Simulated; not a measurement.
# C2H4ClGe: rigid scan of one bond length

How does the energy of C2H4ClGe change as one bond is stretched? A script is to give a rigid scan of one bond length; the system is C2H4ClGe. SMILES: C=[CH][GeH][Cl].

Program: an electronic-structure code, driven from Python. Level of theory: Hartree-Fock/def2-SVP. These are calculated values, not measurements.

**1. The structure**

Bond lengths: C1–C2 1.265 Å, C2–Ge3 1.920 Å, Ge3–Cl4 2.149 Å, C1–H5 1.123 Å, C1–H6 1.116 Å, C2–H7 1.112 Å, Ge3–H8 1.488 Å. Angles: C1–C2–Ge3 120.0°, C1–C2–H7 120.3°, Ge3–C2–H7 119.7°, C2–C1–H5 122.5°, C2–C1–H6 124.6°, H5–C1–H6 112.9°, C2–Ge3–Cl4 108.8°, C2–Ge3–H8 110.1°, Cl4–Ge3–H8 113.4°.

No structure file is read: the coordinates are typed or built in the script.

**2. Script**

c2h4clge.py

```python
from dataclasses import dataclass

import dft
import numpy as np


@dataclass(frozen=True)
class RunConfig:
    basis_set: str = "def2-SVP"
    functional: str = "hf"


opts = RunConfig()

mol = (
    dft.Crystal.molecule()
    .atom("C", (-0.2434, 1.1155, -0.3975))
    .atom("C", (0.6693, 0.2398, -0.3676))
    .atom("Ge", (0.3031, -1.503, 0.3496))
    .atom("Cl", (-0.1953, -1.3065, 2.4304))
    .atom("H", (-0.0879, 2.1354, -0.8415))
    .atom("H", (-1.2858, 0.9557, -0.0337))
    .atom("H", (1.6887, 0.4787, -0.7434))
    .atom("H", (-0.7564, -2.1727, -0.452))
)

symbols = [site.symbol for site in mol.cartesian_sites]
start = np.array([site.position_ang for site in mol.cartesian_sites])
axis = (start[4] - start[0]) / np.linalg.norm(start[4] - start[0])
moving = [4]
lengths, energies = [0.988, 1.033, 1.078, 1.123, 1.168, 1.213, 1.258, 1.325], []
for length in lengths:
    xyz = start.copy()
    xyz[moving] += (length - np.linalg.norm(start[4] - start[0])) * axis
    point = dft.Crystal.molecule()
    for symbol, place in zip(symbols, xyz):
        point = point.atom(symbol, place.tolist())
    calculation = point.calculation()
    calculation = calculation.basis(gaussian=opts.basis_set)
    calculation = calculation.functional(opts.functional)
    calculation = calculation.spin("collinear", total=1)
    report = calculation.run(threads=1, pin="off").report
    energies.append(report["free_energy_ev"])
    print(f"r = {length:6.3f} A  E = {energies[-1]:.5f} eV  <S^2> = {abs(report['mean_field']['state']['spin_squared']):.3f}")

fit = np.polynomial.Polynomial.fit(lengths, np.array(energies) - min(energies), 4).convert()
roots = [r.real for r in fit.deriv().roots() if abs(r.imag) < 1e-9 and fit.deriv(2)(r.real) > 0]
r_e = min(roots, key=lambda r: abs(r - lengths[int(np.argmin(energies))]))
print(f"minimum of the fit at {r_e:.4f} A, force constant {fit.deriv(2)(r_e):.2f} eV/A^2")
```

**3. Launch**

The run is started by

```sh
$ python c2h4clge.py
```

The log of the run:

```text
r =  0.988 A  E = -71087.95157 eV  <S^2> = 0.754
r =  1.033 A  E = -71088.11380 eV  <S^2> = 0.754
r =  1.078 A  E = -71088.17354 eV  <S^2> = 0.754
r =  1.123 A  E = -71088.15350 eV  <S^2> = 0.754
r =  1.168 A  E = -71088.07172 eV  <S^2> = 0.754
r =  1.213 A  E = -71087.94257 eV  <S^2> = 0.754
r =  1.258 A  E = -71087.77744 eV  <S^2> = 0.754
r =  1.325 A  E = -71087.48397 eV  <S^2> = 0.755
minimum of the fit at 1.0877 A, force constant 37.42 eV/A^2
```

Wall time 38 s (1 thread of Arm Neoverse V2, shared host); peak memory 0.36 GiB.

**4. The runs side by side**

One row for each of the 8 runs:

```tsv
run	distance (Å)	energy from run 3 (eV)	<S²>	SCF cycles	CPU time (s)
1	0.99	0.2220	0.75	59	4.8
2	1.03	0.0597	0.75	59	4.4
3	1.08	0.0000	0.75	59	4.5
4	1.12	0.0200	0.75	59	4.5
5	1.17	0.1018	0.75	59	4.2
6	1.21	0.2310	0.75	68	6.3
7	1.26	0.3961	0.75	58	4.6
8	1.32	0.6896	0.75	57	4.5
```

**5. Results**

| quantity | value |
| --- | --- |
| bond length at the fit's minimum | 1.0877 Å |
| runs compared | 8 |
| range of energy | 0.690 eV |
| lowest point, distance (Å) | 1.08 |

In words: The lowest point, at 1.08, lies inside the range. The ends stand 0.222 and 0.69 eV above it. The distance scanned is the script's pair 0, 4. Reading the output:
- The rest of the molecule is held rigid at a force-field or estimated start geometry, and the basis set is modest; single-reference methods fail as a bond breaks.
- The run takes the species as open-shell (spin multiplicity 2), which needn't be its ground state.
